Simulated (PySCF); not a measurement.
# C5H7NO (H2NO ... C2H2 ... C3H3): the cost of one run

Programs: PySCF 2.14.0, with routines of our own; each step states its level. All values are computed. Atoms count from 0.

## 1. The system as given

14 atoms, charge 0, high-spin multiplicity 3; geometry from: GFN2-xTB fragments, placed rigidly.

The system (radical pair across a spacer): H2NO···C2H2···C3H3. The radical centres are 6.73 Å apart, edge to face; the spin sites are atoms 0, 1, 2, 3 (1 unpaired) and atoms 4, 5, 6, 7, 8, 9 (1 unpaired).

## 2. Magnetic exchange: CASSCF and SC-NEVPT2/def2-SVP (2,2)

What the job is given:

```
{"job": {"kind": "cas", "basis": "def2-SVP", "active": "magnetic", "zfs": true}, "charge": 0, "high_spin_multiplicity": 3, "spin_sites": [[[0, 1, 2, 3], 1], [[4, 5, 6, 7, 8, 9], 1]]}
N      0.019800    -0.000000    -4.272400
O     -1.252000    -0.000300    -4.391600
H      0.516900     0.878100    -4.398900
H      0.517400    -0.877800    -4.398900
C      0.019800    -0.000000     2.459300
C      0.020100    -0.000600     3.811200
C      0.019900    -0.000000     5.030500
H     -0.781400     0.462700     1.912000
H      0.820700    -0.462300     1.911600
H      0.019700     0.000300     6.078700
C      0.019800     0.000100    -0.338400
C      0.019700     0.000100    -1.532200
H      0.019700    -0.000100     0.711300
H      0.019800    -0.000100    -2.581900
```

Method: CASSCF and SC-NEVPT2/def2-SVP spin states, gas phase.

Started as:

```sh
$ OMP_NUM_THREADS=1 python exch_run.py task.json out
```

One launch serves the whole session: the jobs run in the order shown.

Q: Estimate the wall time and peak memory of this first job on 1 thread of Arm Neoverse N1, shared host.

About 14 s, with a peak of 0.33 GiB.
